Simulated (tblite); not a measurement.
# Al2NH3F2 (SMILES [F][Al]([F])[NH][AlH2]) at GFN1-xTB

Aim: the vertical singlet–triplet gap of Al2NH3F2 at GFN1-xTB, from 2 runs. 

Program for the calculation: tblite 0.8.0.

20 further runs of the same task are left out: 20 set aside as unsound or not needed.

## 1. The molecule

Al2NH3F2: 8 atoms, total charge 0, spin state singlet. As SMILES, `[F][Al]([F])[NH][AlH2]`. Geometry: a GFN2-xTB relaxation, a rough one for these elements and not checked as a minimum.

Bond lengths: F1–Al2 1.638 Å, Al2–F3 1.668 Å, Al2–N4 1.789 Å, N4–Al5 1.827 Å, N4–H6 1.013 Å, Al5–H7 1.543 Å, Al5–H8 1.542 Å. Angles: F1–Al2–F3 120.5°, F1–Al2–N4 134.4°, F3–Al2–N4 105.1°, Al2–N4–Al5 97.8°, Al2–N4–H6 122.7°, Al5–N4–H6 139.5°, N4–Al5–H7 118.4°, N4–Al5–H8 119.1°, H7–Al5–H8 122.5°.

## 2. Energy and forces at GFN1-xTB

File molecule.xyz:

```xyz
8

F     -2.114270    -1.152240     1.784900
Al    -0.899030    -0.625560     0.820490
F      0.458000    -1.564550     0.579930
N     -0.617550     0.853830    -0.144900
Al     1.038790     0.421380    -0.783330
H     -1.290500     1.608480    -0.199350
H      2.273160     0.803900     0.058990
H      1.151400    -0.345250    -2.116730
```

File job.py:

```python
"""GFN1-xTB energy and gradient with ASE"""
import json
import numpy as np
from ase.io import read
from tblite.ase import TBLite
from ase.units import kJ, mol as mol_
from ase.units import Debye

mol = read("molecule.xyz")
start = mol.get_positions()

mol.calc = TBLite(
    method="GFN1-xTB",
    multiplicity=1,
    accuracy=0.1,
    spin_polarization=1.0,
    verbosity=0,
)
print(f"Potential energy: {mol.get_potential_energy() / (kJ / mol_):.6f} kJ/mol")
print(f"Dipole: {np.linalg.norm(mol.get_dipole_moment()) / Debye:.4f} D")
for a, q in zip(mol, mol.get_charges()):
    print(f"{a.symbol}{a.index + 1} {q:+.4f}")
print("Forces (eV/angstrom):")
for a, F in zip(mol, mol.get_forces()):
    print(f"{a.symbol:<2} {F[0]:11.6f} {F[1]:11.6f} {F[2]:11.6f}")
json.dump(dict(energy=mol.get_potential_energy(), forces=mol.get_forces().tolist(), dipole=mol.get_dipole_moment().tolist(), charges=mol.get_charges().tolist(),
               symbols=mol.get_chemical_symbols(), start=start.tolist(), final=mol.positions.tolist()), open("results.json", "w"))
```

Run with:

```bash
$ python job.py
```

The program printed:

```text
Potential energy: -46770.143304 kJ/mol
Dipole: 3.2413 D
F1 -0.3282
Al2 +0.6976
F3 -0.3333
N4 -0.5361
Al5 +0.4928
H6 +0.2247
H7 -0.1092
H8 -0.1083
Forces (eV/angstrom):
F    -0.061779   -0.208492    0.149114
Al   -0.397701    0.466383   -0.052871
F     0.200925   -0.025482   -0.086577
N    -0.030132    0.165843   -0.081523
Al    0.522689   -0.362112   -0.068122
H    -0.118311   -0.173539    0.159503
H    -0.078728    0.040904   -0.064028
H    -0.036963    0.096496    0.044504
```

It took 1.8 s on 1 thread of Intel Xeon at 2.50GHz (Skylake/Cascade Lake), shared host.

## 3. The triplet at the same level

File calc.py:

```python
"""GFN1-xTB energy and gradient"""
import json
import numpy as np
from tblite.interface import Calculator
from tblite.interface import symbols_to_numbers

geometry = """
F     -2.114270    -1.152240     1.784900
Al    -0.899030    -0.625560     0.820490
F      0.458000    -1.564550     0.579930
N     -0.617550     0.853830    -0.144900
Al     1.038790     0.421380    -0.783330
H     -1.290500     1.608480    -0.199350
H      2.273160     0.803900     0.058990
H      1.151400    -0.345250    -2.116730
"""
lines = [l.split() for l in geometry.strip().splitlines()]
symbols = [l[0] for l in lines]
numbers = np.array(symbols_to_numbers(symbols))
positions = np.array([l[1:4] for l in lines], float) / 0.5291772

xtb = Calculator("GFN1-xTB", numbers, positions, charge=0, uhf=2)
xtb.set("accuracy", 0.1)
xtb.add("spin-polarization", 1.0)
res = xtb.singlepoint()

print(f"E(total): {res.get('energy') * 627.5095:.8f} kcal/mol")
eps = np.atleast_2d(res.get("orbital-energies")) * 27.211386
occ = np.atleast_2d(res.get("orbital-occupations"))
filled = occ.sum(axis=0) if eps.shape[0] == 1 else occ[0]
homo = np.nonzero(filled > 0.5)[0].max()
print(f"HOMO {eps[0, homo]:.4f} eV")
if homo + 1 < eps.shape[1]:
    print(f"LUMO {eps[0, homo + 1]:.4f} eV, gap {eps[0, homo + 1] - eps[0, homo]:.4f} eV")
mu = res.get("dipole") * 2.541746
print(f"|mu|: {np.linalg.norm(mu):.4f} D, components " + " ".join(f"{c:.4f}" for c in mu))
q = res.get("charges")
g = res.get("gradient")
print("atom     charge      dE/dx        dE/dy        dE/dz   (Eh/bohr)")
for i, s in enumerate(symbols):
    print(f"{s:<2}{i + 1:<3} {q[i]:9.4f} {g[i, 0]:12.7f} {g[i, 1]:12.7f} {g[i, 2]:12.7f}")
print(f"gradient norm {np.linalg.norm(g):.6f} Eh/bohr")
out = {k: np.asarray(res.get(k)).tolist() for k in ("energy", "gradient", "charges", "dipole", "orbital-energies", "orbital-occupations")}
out.update(symbols=symbols, positions=(positions * 0.529177210903).tolist())
json.dump(out, open("results.json", "w"))
```

Run with:

```bash
$ python calc.py
```

The program printed:

```text
------------------------------------------------------------
  cycle        total energy    energy error   density error
------------------------------------------------------------
      1     -17.44519682878  -1.7505887E+01   4.4251704E-01
      2     -17.62080881494  -1.7561199E-01   2.3426546E-01
      3     -17.68254593164  -6.1737117E-02   1.3793188E-01
      4     -17.69620263462  -1.3656703E-02   5.2250902E-02
      5     -17.69833149775  -2.1288631E-03   2.1610885E-02
      6     -17.69891858435  -5.8708660E-04   1.2079261E-02
      7     -17.69899565897  -7.7074620E-05   3.4363542E-03
      8     -17.69900373419  -8.0752176E-06   1.2460083E-03
      9     -17.69900658518  -2.8509861E-06   5.6546097E-04
     10     -17.69900725658  -6.7140401E-07   1.7530142E-04
     11     -17.69900732662  -7.0037270E-08   5.0524825E-05
     12     -17.69900732997  -3.3491361E-09   2.8541970E-05
     13     -17.69900733038  -4.0747139E-10   1.8145708E-05
     14     -17.69900733064  -2.6487257E-10   1.2425556E-06
------------------------------------------------------------

 total:                                   0.028 sec
E(total): -11106.29524055 kcal/mol
HOMO -7.9000 eV
LUMO -5.9078 eV, gap 1.9922 eV
|mu|: 8.4353 D, components 1.1402 7.0515 -4.4868
atom     charge      dE/dx        dE/dy        dE/dz   (Eh/bohr)
F 1     -0.3802    0.0443370    0.0178558   -0.0344768
Al2      0.5403    0.0198119    0.0341573   -0.0293148
F 3     -0.3708   -0.0460988    0.0150249    0.0171671
N 4     -0.3581   -0.0126753   -0.0761737    0.0488082
Al5      0.4932   -0.0130402    0.0164680   -0.0021535
H 6      0.2247   -0.0006227   -0.0010594    0.0008840
H 7     -0.0747    0.0050271   -0.0022050    0.0015060
H 8     -0.0745    0.0032610   -0.0040680   -0.0024203
gradient norm 0.131895 Eh/bohr
```

Run time: 0.39 s. Hardware: 1 thread of Intel Xeon at 2.50GHz (Skylake/Cascade Lake), shared host.

## 4. Outcome

At GFN1-xTB:

```
                                        quantity         value
                           singlet: total energy  -17.81381 Eh
                          singlet: dipole moment        3.24 D
               singlet: largest force on an atom    0.640 eV/Å
                           triplet: total energy  -17.69901 Eh
                          triplet: dipole moment        8.44 D
  triplet: HOMO energy (as the program lists it)      -7.90 eV
  triplet: LUMO energy (as the program lists it)      -5.91 eV
               triplet: largest force on an atom    4.698 eV/Å
vertical energy of the triplet above the singlet      3.124 eV
```

**Reading.** At this shape the triplet lies 3.12 eV (72 kcal/mol) above the singlet. The largest force (singlet) is 0.64 eV/Å: the shape isn't a stationary point for this species at this level. Mulliken charges (singlet) run from -0.54 on N4 to +0.70 on Al2.
